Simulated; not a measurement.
# PbSe2: the cost of one run

Computed with an electronic-structure code (DFT PBE, scalar-relativistic, plane waves, PAW, unless a step's input says otherwise).

2 further runs of the same task are left out: 1 that didn't finish, 1 set aside as unsound or not needed. Runs told in other sessions of the task aren't counted.

### 1 The system as given

The structure is hexagonal, space group P6_322 (No. 182). The conventional cell has a = 5.099 Å, b = 5.099 Å, c = 8.629 Å, α = 90.00°, β = 90.00°, γ = 120.00°. Si (site symmetry 3) has 4 O at 1.62 Å in its first shell of neighbours. O (site symmetry 2) has 2 Si at 1.62 Å in its first shell of neighbours. Around O (site symmetry 32) lie 2 Si at 1.62 Å.

Structure file:

```xyz
12
Lattice="5.0993 0.0000 0.0000 -2.5497 4.4161 0.0000 0.0000 0.0000 8.6286" Properties=species:S:1:pos:R:3 pbc="T T T"
Si    2.5497    1.4720    8.0867
Si    2.5497    1.4720    4.8561
Si    0.0000    2.9441    0.5418
Si    0.0000    2.9441    3.7724
O    -1.0642    1.8432    0.0000
O     1.0642    1.8432    4.3143
O     2.9710    0.0000    4.3143
O     1.4855    2.5729    0.0000
O    -1.4855    2.5729    4.3143
O     2.5497    1.4720    6.4714
O     0.0000    2.9441    2.1571
O     2.1283    0.0000    0.0000
```

It goes back to an entry of the Materials Project, which need not be the stable form.

It is the result of an earlier relaxation at this level (volume 16.19 Å³/atom; gap on the mesh: 5.46 eV).

### 2 The substitution O → Se, Si → Pb

PbSe2 starts from the relaxed positions of SiO2, with all lengths scaled by 1.346, a guess from tabulated radii.

### 3 A first look at the start (PbSe2)

input.yaml reads:

```yaml
crystal:
  lattice:
    - [6.8632503215, 0.0, 0.0]
    - [-3.4316251607, 5.9437491309, 0.0]
    - [0.0, 0.0, 11.6133653215]
  atoms:
    - { symbol: Pb, position: [0.6666666667, 0.3333333333, 0.9372042249] }
    - { symbol: Pb, position: [0.6666666667, 0.3333333333, 0.5627957751] }
    - { symbol: Pb, position: [0.3333333333, 0.6666666667, 0.0627957751] }
    - { symbol: Pb, position: [0.3333333333, 0.6666666667, 0.4372042249] }
    - { symbol: Se, position: [0.0, 0.4173772812, 0.0] }
    - { symbol: Se, position: [0.4173772812, 0.4173772812, 0.5] }
    - { symbol: Se, position: [0.5826227188, 0.0, 0.5] }
    - { symbol: Se, position: [0.5826227188, 0.5826227188, 0.0] }
    - { symbol: Se, position: [0.0, 0.5826227188, 0.5] }
    - { symbol: Se, position: [0.6666666667, 0.3333333333, 0.75] }
    - { symbol: Se, position: [0.3333333333, 0.6666666667, 0.25] }
    - { symbol: Se, position: [0.4173772812, 0.0, 0.0] }
basis:
  ecutwfc: 420
kpoints:
  mp_grid: { grid: [3, 3, 2] }
hamiltonian:
  xc: pbe
scf:
  occupations: { method: gaussian, width: 0.1 }
output:
  forces: true
  stress: true
  eigenvalues: true
```

Run with:

```console
$ dft run input.yaml --threads 2 --pin off --max-ram 5120MiB --backend cpu --events-out ev --progress --plain --runs-dir out
```

What time and memory should one allow on 2 threads of Arm Neoverse V2, shared host?

About 12 s, with a peak of 0.9 GiB.
